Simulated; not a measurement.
# Si18CN23: the cost of one run

Method: DFT, PBE, plane-wave PAW, default files, scalar-relativistic, as far as a step names no other.

1 further run of the same task is left out (it didn't finish).

**1. The structure to begin with**

The structure is monoclinic, space group Pm (No. 6). Conventional cell: a = 7.604 Å, b = 8.719 Å, c = 7.604 Å, α = 90.00°, β = 120.00°, γ = 90.00°. Around Si (site symmetry m) lie 3 N at 1.73 to 1.74 Å and 1 C at 1.74 Å. Si (site symmetry 1) has 4 N at 1.73 to 1.74 Å as nearest neighbours. Si (site symmetry m) has 4 N at 1.73 to 1.74 Å as nearest neighbours. Only part of the 28 independent sites is listed.

As a file:

```xyz
42
Lattice="7.6044 0.0000 0.0000 -3.8022 6.5856 0.0000 0.0000 0.0000 8.7189" Properties=species:S:1:pos:R:3 pbc="T T T"
Si    5.1801    1.1496    0.7266
Si    5.1801    1.1496    3.6329
Si    5.1801    1.1496    6.5392
Si    1.5945    5.0609    2.1797
Si    1.5945    5.0609    5.0860
Si    1.5945    5.0609    7.9923
Si    4.0188    3.9113    0.7266
Si    4.0188    3.9113    3.6329
Si    4.0188    3.9113    6.5392
Si   -1.3779    5.4360    2.1797
Si   -1.3779    5.4360    5.0860
Si   -1.3779    5.4360    7.9923
Si    2.2077    1.5247    0.7266
Si    2.2077    1.5247    3.6329
Si    2.2077    1.5247    6.5392
Si   -0.2166    2.6743    2.1797
Si   -0.2166    2.6743    5.0860
Si   -0.2166    2.6743    7.9923
C    -1.0237    2.1748    0.7266
N    -1.0237    2.1748    3.6329
N    -1.0237    2.1748    6.5392
N     5.2091    0.2009    2.1797
N     5.2091    0.2009    5.0860
N     5.2091    0.2009    7.9923
N     2.4306    4.6116    0.7266
N     2.4306    4.6116    3.6329
N     2.4306    4.6116    6.5392
N     4.8259    4.4108    2.1797
N     4.8259    4.4108    5.0860
N     4.8259    4.4108    7.9923
N    -1.4069    6.3847    0.7266
N    -1.4069    6.3847    3.6329
N    -1.4069    6.3847    6.5392
N     1.3716    1.9740    2.1797
N     1.3716    1.9740    5.0860
N     1.3716    1.9740    7.9923
N     3.8022    2.1952    0.7266
N     3.8022    2.1952    3.6329
N     3.8022    2.1952    6.5392
N     0.0000    4.3904    2.1797
N     0.0000    4.3904    5.0860
N     0.0000    4.3904    7.9923
```

Atom 19 of the input is the impurity.

**2. Gradients at the starting positions**

input.yaml

```yaml
crystal:
  lattice:
    - [7.6044, 0.0, 0.0]
    - [-3.8022, 6.5856035805, 0.0]
    - [0.0, 0.0, 8.7189]
  atoms:
    - { symbol: Si, position: [0.768477, 0.174557, 0.0833333333] }
    - { symbol: Si, position: [0.768477, 0.174557, 0.4166666667] }
    - { symbol: Si, position: [0.768477, 0.174557, 0.75] }
    - { symbol: Si, position: [0.59392, 0.768477, 0.25] }
    - { symbol: Si, position: [0.59392, 0.768477, 0.5833333333] }
    - { symbol: Si, position: [0.59392, 0.768477, 0.9166666667] }
    - { symbol: Si, position: [0.825443, 0.59392, 0.0833333333] }
    - { symbol: Si, position: [0.825443, 0.59392, 0.4166666667] }
    - { symbol: Si, position: [0.825443, 0.59392, 0.75] }
    - { symbol: Si, position: [0.231523, 0.825443, 0.25] }
    - { symbol: Si, position: [0.231523, 0.825443, 0.5833333333] }
    - { symbol: Si, position: [0.231523, 0.825443, 0.9166666667] }
    - { symbol: Si, position: [0.40608, 0.231523, 0.0833333333] }
    - { symbol: Si, position: [0.40608, 0.231523, 0.4166666667] }
    - { symbol: Si, position: [0.40608, 0.231523, 0.75] }
    - { symbol: Si, position: [0.174557, 0.40608, 0.25] }
    - { symbol: Si, position: [0.174557, 0.40608, 0.5833333333] }
    - { symbol: Si, position: [0.174557, 0.40608, 0.9166666667] }
    - { symbol: C, position: [0.0305, 0.33024, 0.0833333333] }
    - { symbol: "N", position: [0.0305, 0.33024, 0.4166666667] }
    - { symbol: "N", position: [0.0305, 0.33024, 0.75] }
    - { symbol: "N", position: [0.70026, 0.0305, 0.25] }
    - { symbol: "N", position: [0.70026, 0.0305, 0.5833333333] }
    - { symbol: "N", position: [0.70026, 0.0305, 0.9166666667] }
    - { symbol: "N", position: [0.66976, 0.70026, 0.0833333333] }
    - { symbol: "N", position: [0.66976, 0.70026, 0.4166666667] }
    - { symbol: "N", position: [0.66976, 0.70026, 0.75] }
    - { symbol: "N", position: [0.9695, 0.66976, 0.25] }
    - { symbol: "N", position: [0.9695, 0.66976, 0.5833333333] }
    - { symbol: "N", position: [0.9695, 0.66976, 0.9166666667] }
    - { symbol: "N", position: [0.29974, 0.9695, 0.0833333333] }
    - { symbol: "N", position: [0.29974, 0.9695, 0.4166666667] }
    - { symbol: "N", position: [0.29974, 0.9695, 0.75] }
    - { symbol: "N", position: [0.33024, 0.29974, 0.25] }
    - { symbol: "N", position: [0.33024, 0.29974, 0.5833333333] }
    - { symbol: "N", position: [0.33024, 0.29974, 0.9166666667] }
    - { symbol: "N", position: [0.6666666667, 0.3333333333, 0.0833333333] }
    - { symbol: "N", position: [0.6666666667, 0.3333333333, 0.4166666667] }
    - { symbol: "N", position: [0.6666666667, 0.3333333333, 0.75] }
    - { symbol: "N", position: [0.3333333333, 0.6666666667, 0.25] }
    - { symbol: "N", position: [0.3333333333, 0.6666666667, 0.5833333333] }
    - { symbol: "N", position: [0.3333333333, 0.6666666667, 0.9166666667] }
total_charge: -1
kpoints:
  mp_grid: { grid: [3, 3, 2] }
scf:
  occupations: { method: fermi_dirac, width: 0.01 }
hamiltonian:
  xc: pbe
  pseudopotentials: { kind: paw }
output:
  forces: true
  stress: true
  populations: true
  efg:
    quadrupole_moments_barn: { "N": 0.02044 }
    contact_densities: true
```

Run with:

```console
$ dft run input.yaml --threads 1 --pin off --max-ram 3072MiB --backend cpu --events-out ev --progress --plain --runs-dir out
```

What time and memory should one allow on 1 thread of Intel Xeon Platinum 8488C (Sapphire Rapids), shared host?

About 73 s, with a peak of 1 GiB.
